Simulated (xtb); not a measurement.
**C4H12As+ (SMILES CC[C@@H](C)[As@H3+]) at GFN1-xTB**

Aim: the energy change on altering one bond length of C4H12As+ at GFN1-xTB, from 2 runs. 

Program for the calculation: xtb 6.7.1.

2 further runs of the same task are left out: 2 set aside as unsound or not needed.

## 1. The system as given

The species is C4H12As+ (17 atoms), meant as a singlet with charge +1. As SMILES, `CC[C@@H](C)[As@H3+]`. The shape comes from GFN2-xTB, which is rough for such elements, and wasn't checked as a minimum. This is one conformer, not always the lowest.

Bond lengths: C1–C2 1.525 Å, C2–C3 1.526 Å, C3–C4 1.525 Å, C3–As5 2.009 Å, C1–H6 1.102 Å, C1–H7 1.087 Å, C1–H8 1.091 Å, C2–H9 1.091 Å, C2–H10 1.095 Å, C3–H11 1.098 Å, C4–H12 1.094 Å, C4–H13 1.094 Å, C4–H14 1.088 Å, As5–H15 1.466 Å, As5–H16 1.468 Å, As5–H17 1.467 Å. Some angles: C1–C2–C3 111.5°, C2–C3–C4 114.0°, C2–C3–As5 109.3°, C4–C3–As5 106.9°, C1–C2–H9 109.7°, C1–C2–H10 109.9°, C3–C2–H9 108.4°, C3–C2–H10 109.7°, C2–C1–H6 110.5°, C2–C1–H7 110.5°.

## 2. Energy and forces at GFN1-xTB

File coord:

```
$coord angs
     1.1727500     0.2097900    -1.6525600  C
     0.8757600    -0.6965400    -0.4622700  C
    -0.5192800    -0.4412000     0.1022400  C
    -0.7976500    -1.1636700     1.4157200  C
    -0.7405900     1.5236300     0.4580100  As
     1.2962700     1.2535500    -1.3223300  H
     2.0947200    -0.0933000    -2.1411800  H
     0.3674200     0.1610600    -2.3871700  H
     0.9354900    -1.7407600    -0.7720200  H
     1.6253300    -0.5417100     0.3201600  H
    -1.2807800    -0.6916600    -0.6484100  H
    -1.8215500    -0.9847600     1.7565000  H
    -0.1028400    -0.8398800     2.1959100  H
    -0.6721800    -2.2360000     1.2816000  H
    -1.8671200     1.7642600     1.3645900  H
    -0.9737700     2.4225800    -0.6789600  H
     0.4080400     2.0946000     1.1701700  H
$end
```

Launch:

```sh
xtb coord -c 1 --grad --gfn1 -P 1 > out.txt 2> xtb.err
```

The log of the run, cut to the lines that bear on the results:

```text
* xtb version 6.7.1
[...]
[WARNING] Please study the warnings concerning your input carefully
-1- prog_main_parseArguments: The use of '--gfn1' is discouraged, please use '--gfn 1' next time
########################################################################
[...]
          :  # basis functions                  50          :
[...]
          :  # electrons                        32          :
[...]
          :  Hamiltonian                  GFN1-xTB          :
[...]
          :  net charge                          1          :
          :  unpaired electrons                  0          :
[...]
   *** convergence criteria satisfied after 12 iterations ***
[...]
         ::                     SUMMARY                     ::
         :::::::::::::::::::::::::::::::::::::::::::::::::::::
         :: total energy             -16.824040224746 Eh    ::
         :: gradient norm              0.014861901844 Eh/a0 ::
         :: HOMO-LUMO gap              5.892565471147 eV    ::
         ::.................................................::
         :: SCC energy               -17.026529916776 Eh    ::
         :: -> electrostatic           0.110669888325 Eh    ::
         :: repulsion energy           0.209314016103 Eh    ::
         :: dispersion energy         -0.006824324074 Eh    ::
         :: halogen bond corr.         0.000000000000 Eh    ::
         :: add. restraining           0.000000000000 Eh    ::
         :: total charge               1.000000000000 e     ::
         :::::::::::::::::::::::::::::::::::::::::::::::::::::
[...]
        16        2.0000           -0.6463642             -17.5885 (HOMO)
        17                         -0.4298164             -11.6959 (LUMO)
[...]
     #   Z sym  total        # sym  WBO       # sym  WBO       # sym  WBO
 ---------------------------------------------------------------------------
     1   6 C    3.993 --     2 C    1.018     8 H    0.979     7 H    0.974
                             6 H    0.947
     2   6 C    3.987 --     1 C    1.018     3 C    0.996    10 H    0.975
                             9 H    0.961
     3   6 C    3.923 --     4 C    1.005     2 C    0.996    11 H    0.952
                             5 As   0.846
     4   6 C    3.987 --     3 C    1.005    13 H    0.975    12 H    0.973
                            14 H    0.967
     5  33 As   3.714 --    17 H    0.887    15 H    0.884    16 H    0.874
                             3 C    0.846
     6   1 H    0.998 --     1 C    0.947
     7   1 H    0.994 --     1 C    0.974
     8   1 H    0.996 --     1 C    0.979
[...]
          | TOTAL ENERGY              -16.824040224746 Eh   |
          | GRADIENT NORM               0.014861901844 Eh/α |
          | HOMO-LUMO GAP               5.892565471147 eV   |
           -------------------------------------------------
[...]
```

Standard error:

```text
normal termination of xtb
```

Run time: 0.042 s. Hardware: 1 thread of Intel Xeon Platinum 8488C (Sapphire Rapids), shared host.

## 3. The distorted shape, same level

File .CHRG:

```
1
```

File .UHF:

```
0
```

File start.xyz:

```xyz
17
start
C      1.142887     0.731858    -1.497697
C      0.845897    -0.174472    -0.307407
C     -0.549143     0.080868     0.257103
C     -0.827513    -0.641602     1.570583
As    -0.770453     2.045698     0.612873
H      1.266407     1.775618    -1.167467
H      2.064857     0.428768    -1.986317
H      0.337557     0.683128    -2.232307
H      0.935490    -1.740760    -0.772020
H      1.595467    -0.019642     0.475023
H     -1.310643    -0.169592    -0.493547
H     -1.851413    -0.462692     1.911363
H     -0.132703    -0.317812     2.350773
H     -0.702043    -1.713932     1.436463
H     -1.896983     2.286328     1.519453
H     -1.003633     2.944648    -0.524097
H      0.378177     2.616668     1.325033
```

Launch:

```sh
xtb start.xyz --json --gfn 1 --grad --parallel 1 > xtb.out 2> xtb.err
```

The log of the run, cut to the lines that bear on the results:

```text
* xtb version 6.7.1
[...]
          :  # basis functions                  50          :
[...]
          :  # electrons                        32          :
[...]
          :  Hamiltonian                  GFN1-xTB          :
[...]
          :  net charge                          1          :
          :  unpaired electrons                  0          :
[...]
   *** convergence criteria satisfied after 12 iterations ***
[...]
         ::                     SUMMARY                     ::
         :::::::::::::::::::::::::::::::::::::::::::::::::::::
         :: total energy             -16.751286495258 Eh    ::
         :: gradient norm              0.111389483781 Eh/a0 ::
         :: HOMO-LUMO gap              4.976521690389 eV    ::
         ::.................................................::
         :: SCC energy               -16.937073760822 Eh    ::
         :: -> electrostatic           0.110222466374 Eh    ::
         :: repulsion energy           0.193015364027 Eh    ::
         :: dispersion energy         -0.007228098463 Eh    ::
         :: halogen bond corr.         0.000000000000 Eh    ::
         :: add. restraining           0.000000000000 Eh    ::
         :: total charge               1.000000000000 e     ::
         :::::::::::::::::::::::::::::::::::::::::::::::::::::
[...]
        16        2.0000           -0.6200260             -16.8718 (HOMO)
        17                         -0.4371422             -11.8952 (LUMO)
[...]
          | TOTAL ENERGY              -16.751286495258 Eh   |
          | GRADIENT NORM               0.111389483781 Eh/α |
          | HOMO-LUMO GAP               4.976521690389 eV   |
           -------------------------------------------------
[...]
```

Standard error:

```text
normal termination of xtb
```

Wall time 0.042 s (1 thread of Intel Xeon Platinum 8488C (Sapphire Rapids), shared host).

## 4. Outcome

At GFN1-xTB:

| quantity | value |
| --- | --- |
| first shape: total energy | -16.82404 Eh |
| first shape: HOMO energy | -17.59 eV |
| first shape: LUMO energy | -11.70 eV |
| first shape: HOMO–LUMO gap | 5.89 eV |
| first shape: dispersion energy | -17.92 kJ/mol |
| first shape: largest force on an atom | 0.383 eV/Å |
| distorted shape: total energy | -16.75129 Eh |
| distorted shape: HOMO energy | -16.87 eV |
| distorted shape: LUMO energy | -11.90 eV |
| distorted shape: HOMO–LUMO gap | 4.98 eV |
| distorted shape: dispersion energy | -18.98 kJ/mol |
| distorted shape: largest force on an atom | 4.627 eV/Å |
| energy change with the C2–H9 bond stretched from 1.091 to 1.636 Å | 1.980 eV |

**Reading.** With the C2–H9 bond stretched from 1.091 to 1.636 Å the energy rises by 1.98 eV (191 kJ/mol). The first shape isn't relaxed at this level, so the change isn't measured from a minimum. The largest force (first shape) is 0.38 eV/Å: the shape isn't a stationary point for this species at this level. Mulliken charges (distorted shape) run from -0.09 on C4 to +0.16 on H16.
